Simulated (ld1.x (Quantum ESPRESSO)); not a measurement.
# Hf: generating and testing an ultrasoft potential, part 2 of 2

Aim: build the potential from the settings below, then test how well it stands in for the atom: other configurations, scattering, ghost states and the plane-wave cutoff that it needs.

ld1.x (Quantum ESPRESSO) 7.5; LDA (PW92), scalar-relativistic. Earlier steps stand in the parts before.

### Step 3. Configuration tests

File Hf.test.in:

```
 &input
   title='Hf', zed=72., rel=1, dft='PW', iswitch=2,
   config='[Xe] 4f14 5d2 5f-2 6s2 6p0'
 /
 &test
   file_pseudo='Hf.UPF', nconf=10,
   configts(1)='5p6 5d2 6s2 6p0',
   configts(2)='5p6 5d2 6s1 6p0',
   configts(3)='5p6 5d2 6s0 6p0',
   configts(4)='5p6 5d1 6s0 6p0',
   configts(5)='5p6 5d2 6s0 6p2',
   configts(6)='5p6 5d2 6s1 6p1',
   configts(7)='5p6 5d2 6s1.5 6p0',
   configts(8)='5p6 5d0 6s0 6p0',
   configts(9)='5p6 5d2 6s2 6p0', lsdts(9)=1,
   configts(10)='5p6 5d2 6s1 6p0', lsdts(10)=1
 /
```

Command:

```bash
ld1.x < Hf.test.in > Hf.test.out
```

Hf.test.out, the pseudopotential blocks, each with the warnings that came before it:

```text
     ---------------------- Testing the pseudopotential ----------------------

     Hf
     scalar relativistic calculation

     atomic number is 72.00   valence charge is 10.00
     dft =PW   lsd =0 sic =0 latt =0  beta=0.20 tr2=1.0E-14
     mesh =1271 r(mesh) =  99.31870 xmin = -7.00 dx = 0.01250

     n l     nl             e AE (Ry)        e PS (Ry)    De AE-PS (Ry)
     2 1     5P   1( 6.00)       -2.62502       -2.62503        0.00000
     3 2     5D   1( 2.00)       -0.21095       -0.21095        0.00000
     1 0     6S   1( 2.00)       -0.38671       -0.38671        0.00000
     3 1     6P   1( 0.00)       -0.10768       -0.07458       -0.03309  !

     eps = 8.7E-15  iter =  9

     Etot =  -30138.398915 Ry,  -15069.199457 Ha, -410053.806854 eV
     Etotps =   -62.313106 Ry,     -31.156553 Ha,    -847.812997 eV

     Ekin =      11.508946 Ry,       5.754473 Ha,     156.587188 eV
     Encl =    -127.646335 Ry,     -63.823168 Ha,   -1736.716866 eV
     Ehrt =      47.888819 Ry,      23.944409 Ha,     651.560572 eV
     Ecxc =      -8.171285 Ry,      -4.085642 Ha,    -111.175995 eV
     Epseu=      14.106749 Ry,       7.053375 Ha,     191.932104 eV

     ---------------------- End of pseudopotential test ----------------------

     ---------------------- Testing the pseudopotential ----------------------

     Hf
     [...]
     n l     nl             e AE (Ry)        e PS (Ry)    De AE-PS (Ry)
     2 1     5P   1( 6.00)       -3.14160       -3.21063        0.06903  !
     3 2     5D   1( 2.00)       -0.69686       -0.72935        0.03248  !
     1 0     6S   1( 1.00)       -0.82716       -0.84712        0.01997  !
     3 1     6P   1( 0.00)       -0.47902       -0.42846       -0.05056  !

     eps = 7.2E-15  iter = 26

     Etot =  -30137.796912 Ry,  -15068.898456 Ha, -410045.616194 eV
     Etotps =   -61.699589 Ry,     -30.849794 Ha,    -839.465671 eV
     dEtot_ae =       0.602002 Ry
     dEtot_ps =       0.613517 Ry,   Delta E=      -0.011515 Ry

     [...]
     ---------------------- End of pseudopotential test ----------------------

     ---------------------- Testing the pseudopotential ----------------------

     Hf
     [...]
     n l     nl             e AE (Ry)        e PS (Ry)    De AE-PS (Ry)
     2 1     5P   1( 6.00)       -3.74073       -3.85177        0.11103  !
     3 2     5D   1( 2.00)       -1.25059       -1.29897        0.04838  !
     1 0     6S   1( 0.00)       -1.30776       -1.35252        0.04477  !
     3 1     6P   1( 0.00)       -0.89097       -0.83944       -0.05153  !

     eps = 6.5E-15  iter = 25

     Etot =  -30136.731536 Ry,  -15068.365768 Ha, -410031.121014 eV
     Etotps =   -60.602834 Ry,     -30.301417 Ha,    -824.543567 eV
     dEtot_ae =       1.667378 Ry
     dEtot_ps =       1.710271 Ry,   Delta E=      -0.042893 Ry

     [...]
     ---------------------- End of pseudopotential test ----------------------

     ---------------------- Testing the pseudopotential ----------------------

     Hf
     [...]
     n l     nl             e AE (Ry)        e PS (Ry)    De AE-PS (Ry)
     2 1     5P   1( 6.00)       -4.61586       -4.72741        0.11155  !
     3 2     5D   1( 1.00)       -2.01575       -2.01133       -0.00442
     1 0     6S   1( 0.00)       -1.91941       -1.96460        0.04519  !
     3 1     6P   1( 0.00)       -1.41430       -1.37153       -0.04277  !

     eps = 4.4E-15  iter = 23

     Etot =  -30135.107137 Ry,  -15067.553568 Ha, -410009.019934 eV
     Etotps =   -58.950059 Ry,     -29.475030 Ha,    -802.056414 eV
     dEtot_ae =       3.291778 Ry
     dEtot_ps =       3.363047 Ry,   Delta E=      -0.071269 Ry

     [...]
     ---------------------- End of pseudopotential test ----------------------

     Warning: n=2, l=1 expected 0 nodes, found 1
     ---------------------- Testing the pseudopotential ----------------------

     Hf
     [...]
     n l     nl             e AE (Ry)        e PS (Ry)    De AE-PS (Ry)
     2 1     5P   1( 6.00)       -2.83357       -2.95276        0.11920  !
     3 2     5D   1( 2.00)       -0.38133       -0.45822        0.07689  !
     1 0     6S   1( 0.00)       -0.51360       -0.57042        0.05682  !
     3 1     6P   1( 2.00)       -0.19883       -0.18717       -0.01166  !

     eps = 6.6E-15  iter = 26

     Etot =  -30137.805780 Ry,  -15068.902890 Ha, -410045.736842 eV
     Etotps =   -61.612898 Ry,     -30.806449 Ha,    -838.286177 eV
     dEtot_ae =       0.593135 Ry
     dEtot_ps =       0.700208 Ry,   Delta E=      -0.107073 Ry

     [...]
     ---------------------- End of pseudopotential test ----------------------

     ---------------------- Testing the pseudopotential ----------------------

     Hf
     [...]
     n l     nl             e AE (Ry)        e PS (Ry)    De AE-PS (Ry)
     2 1     5P   1( 6.00)       -2.73364       -2.81839        0.08475  !
     3 2     5D   1( 2.00)       -0.30055       -0.35295        0.05241  !
     1 0     6S   1( 1.00)       -0.45510       -0.49072        0.03562  !
     3 1     6P   1( 1.00)       -0.15845       -0.13976       -0.01869  !

     eps = 8.3E-15  iter = 26

     Etot =  -30138.111531 Ry,  -15069.055766 Ha, -410049.896803 eV
     Etotps =   -61.980560 Ry,     -30.990280 Ha,    -843.288484 eV
     dEtot_ae =       0.287383 Ry
     dEtot_ps =       0.332546 Ry,   Delta E=      -0.045162 Ry

     [...]
     ---------------------- End of pseudopotential test ----------------------

     ---------------------- Testing the pseudopotential ----------------------

     Hf
     [...]
     n l     nl             e AE (Ry)        e PS (Ry)    De AE-PS (Ry)
     2 1     5P   1( 6.00)       -2.87117       -2.91927        0.04810  !
     3 2     5D   1( 2.00)       -0.44366       -0.46630        0.02264  !
     1 0     6S   1( 1.50)       -0.59986       -0.61116        0.01130  !
     3 1     6P   1( 0.00)       -0.28543       -0.24214       -0.04329  !

     eps = 5.9E-15  iter = 23

     Etot =  -30138.153029 Ry,  -15069.076514 Ha, -410050.461400 eV
     Etotps =   -62.063605 Ry,     -31.031802 Ha,    -844.418361 eV
     dEtot_ae =       0.245886 Ry
     dEtot_ps =       0.249501 Ry,   Delta E=      -0.003615 Ry

     [...]
     ---------------------- End of pseudopotential test ----------------------

     Warning: n=3, l=2 expected 0 nodes, found 1
     ---------------------- Testing the pseudopotential ----------------------

     Hf
     [...]
     n l     nl             e AE (Ry)        e PS (Ry)    De AE-PS (Ry)
     2 1     5P   1( 6.00)       -5.58826       -5.63678        0.04852  !
     3 2     5D   1( 0.00)       -2.86931       -2.76547       -0.10384  !
     1 0     6S   1( 0.00)       -2.58137       -2.57460       -0.00678  !
     3 1     6P   1( 0.00)       -1.98642       -1.96541       -0.02101  !

     eps = 8.8E-15  iter = 16

     Etot =  -30132.671445 Ry,  -15066.335722 Ha, -409975.880653 eV
     Etotps =   -56.578995 Ry,     -28.289498 Ha,    -769.796449 eV
     dEtot_ae =       5.727470 Ry
     dEtot_ps =       5.734111 Ry,   Delta E=      -0.006640 Ry

     [...]
     ---------------------- End of pseudopotential test ----------------------

     ---------------------- Testing the pseudopotential ----------------------

     Hf
     [...]
     n l     nl             e AE (Ry)        e PS (Ry)    De AE-PS (Ry)
     2 1     5P   1( 3.00)       -2.64306       -2.66776        0.02470  !
     3 2     5D   1( 2.00)       -0.23758       -0.25040        0.01282  !
     1 0     6S   1( 1.00)       -0.40814       -0.41420        0.00606  !
     3 1     6P   1( 0.00)       -0.11781       -0.08218       -0.03563  !
     2 1     5P   2( 3.00)       -2.58664       -2.59576        0.00912  !
     3 2     5D   2( 0.00)       -0.16818       -0.16978        0.00160
     1 0     6S   2( 1.00)       -0.35398       -0.35312       -0.00086
     3 1     6P   2( 0.00)       -0.09224       -0.06314       -0.02910  !

     eps = 3.7E-15  iter = 45

     Etot =  -30138.433544 Ry,  -15069.216772 Ha, -410054.278013 eV
     Etotps =   -62.353252 Ry,     -31.176626 Ha,    -848.359209 eV
     dEtot_ae =      -0.034630 Ry
     dEtot_ps =      -0.040146 Ry,   Delta E=       0.005516 Ry

     [...]
     ---------------------- End of pseudopotential test ----------------------

     ---------------------- Testing the pseudopotential ----------------------

     Hf
     [...]
     n l     nl             e AE (Ry)        e PS (Ry)    De AE-PS (Ry)
     2 1     5P   1( 3.00)       -3.16519       -3.23262        0.06743  !
     3 2     5D   1( 2.00)       -0.73908       -0.77450        0.03542  !
     1 0     6S   1( 1.00)       -0.86983       -0.89242        0.02259  !
     3 1     6P   1( 0.00)       -0.50765       -0.45186       -0.05579  !
     2 1     5P   2( 3.00)       -3.09425       -3.14873        0.05448  !
     3 2     5D   2( 0.00)       -0.62021       -0.64069        0.02048  !
     1 0     6S   2( 0.00)       -0.74292       -0.74985        0.00693  !
     3 1     6P   2( 0.00)       -0.41597       -0.36851       -0.04746  !

     eps = 7.3E-15  iter = 32

     Etot =  -30137.884319 Ry,  -15068.942160 Ha, -410046.805425 eV
     Etotps =   -61.800142 Ry,     -30.900071 Ha,    -840.833761 eV
     dEtot_ae =       0.514596 Ry
     dEtot_ps =       0.512964 Ry,   Delta E=       0.001631 Ry

     [...]
     ---------------------- End of pseudopotential test ----------------------
```

Energies count from the reference configuration 5p6 5d2 6s2 6p0; the error is all-electron less pseudo. Spin-polarised rows fill open shells by Hund's rule and count from the unpolarised reference. A star marks tests that logged a warning.

```csv
valence configuration,charge,ΔE all-electron (eV),error AE − PS (meV)
5p6 5d2 6s1 6p0,+1,8.191,-157
5p6 5d2 6s0 6p0,+2,22.686,-584
5p6 5d1 6s0 6p0,+3,44.787,-970
5p6 5d2 6s0 6p2 *,0,8.070,-1457
5p6 5d2 6s1 6p1,0,3.910,-614
5p6 5d2 6s1.5 6p0,+0.5,3.345,-49
5p6 5d0 6s0 6p0 *,+4,77.926,-90
5p6 5d2 6s2 6p0 (spin-polarised),0,-0.471,+75
5p6 5d2 6s1 6p0 (spin-polarised),+1,7.001,+22
```

### Step 4. Logarithmic derivatives

Taken from the files of the generation run. The phase is arctan(r·u′/u) with u = r·R, unwrapped, with energies in Ry. A pole is an energy at which the radial function vanishes at the test radius. The pseudo phase is shifted by a multiple of π to meet the all-electron one at the reference energy. Levels narrower than the energy grid can be missing from the poles. Left out: p, d, where the overlap operator is not positive , so their phases aren't trusted. The last column is the largest difference on the grid between −1 and +1 Ry.

| channel | radius (bohr) | reference (Ry) | poles AE | poles PS | window around the reference with phases within 0.05 rad (Ry) | largest difference near zero (rad) |
| --- | --- | --- | --- | --- | --- | --- |
| s | 3.73 | -0.39 | -4.93, 0.29, 4.41 | 0.29, 4.42 | -4.9 to 1.8 | 0.002 |
| f | 3.73 | 0.20 | -1.25, 2.04 | 2.02 | -1.2 to 3.3 | 0.015 |

Phases (rad) along the scan:

```
E (Ry)    f AE    f PS    s AE    s PS
 -5.00   1.456  -1.686   1.442  -1.698
 -4.48   1.450  -1.692  -1.706  -1.706
 -3.96   1.443  -1.698  -1.716  -1.716
 -3.44   1.435  -1.706  -1.729  -1.729
 -2.92   1.425  -1.716  -1.746  -1.747
 -2.40   1.413  -1.729  -1.771  -1.771
 -1.88   1.396  -1.745  -1.811  -1.811
 -1.36   1.372  -1.768  -1.890  -1.890
 -0.84  -1.800  -1.801  -2.163  -2.163
 -0.32  -1.858  -1.858  -4.164  -4.164
  0.20  -1.985  -1.985  -4.683  -4.683
  0.72  -2.508  -2.511  -4.822  -4.821
  1.24  -4.246  -4.256  -4.956  -4.952
  1.76  -4.629  -4.635  -5.307  -5.275
  2.28  -4.769  -4.774  -7.020  -6.908
  2.80  -4.911  -4.915  -7.604  -7.580
  3.32  -5.425  -5.375  -7.742  -7.731
  3.84  -7.424  -7.337  -7.807  -7.801
  4.36  -7.711  -7.681  -7.851  -7.849
  4.88  -7.801  -7.779  -7.887  -7.893
```

### Step 5. Plane-wave convergence, by spherical Bessel functions

A separate test, outside the generator: the pseudo-atom's Hamiltonian at the reference potential is diagonalised in spherical Bessel functions j_l(qr) that vanish at 20 bohr, with q² up to the cutoff.

No cutoffs are read. The overlap operator is not positive in p, d (lowest eigenvalue -6.947), so the test is not defined there. Ghost test: ghost state, bound below the all-electron valence or empty levels of the same l: s at -83.1 eV (p, d not tested).

### Step 6. Results

What follows sums up all 2 parts.

```
                                                quantity                                                           value
                                                 cutoffs                                                  not determined
                                            bound ghosts                                                  s at -83.08 eV
         largest test error (AE − PS), unpolarised tests  -1457 meV, for 5p6 5d2 6s0 6p2 (one of 2 tests with a warning)
largest phase difference near zero energy, channels read                                                       0.015 rad
         lowest eigenvalue of the overlap (Bessel basis)                                                      -6.947 (d)
```

A bound ghost (s) makes it unfit for use: electrons can fall into a state that the atom doesn't have. The overlap operator is not positive definite in p, d, so a plane-wave run would break down once the basis is large enough. By total energies transferability is poor: the largest error is 1457 meV on 8.1 eV, for 5p6 5d2 6s0 6p2. No cutoffs are read. Near zero energy the phases of the channels with partial waves that could be evaluated agree within 0.015 rad. 

The calculation behind this took 3.4 s on one thread of Arm Neoverse V1. The machine was shared with other jobs.
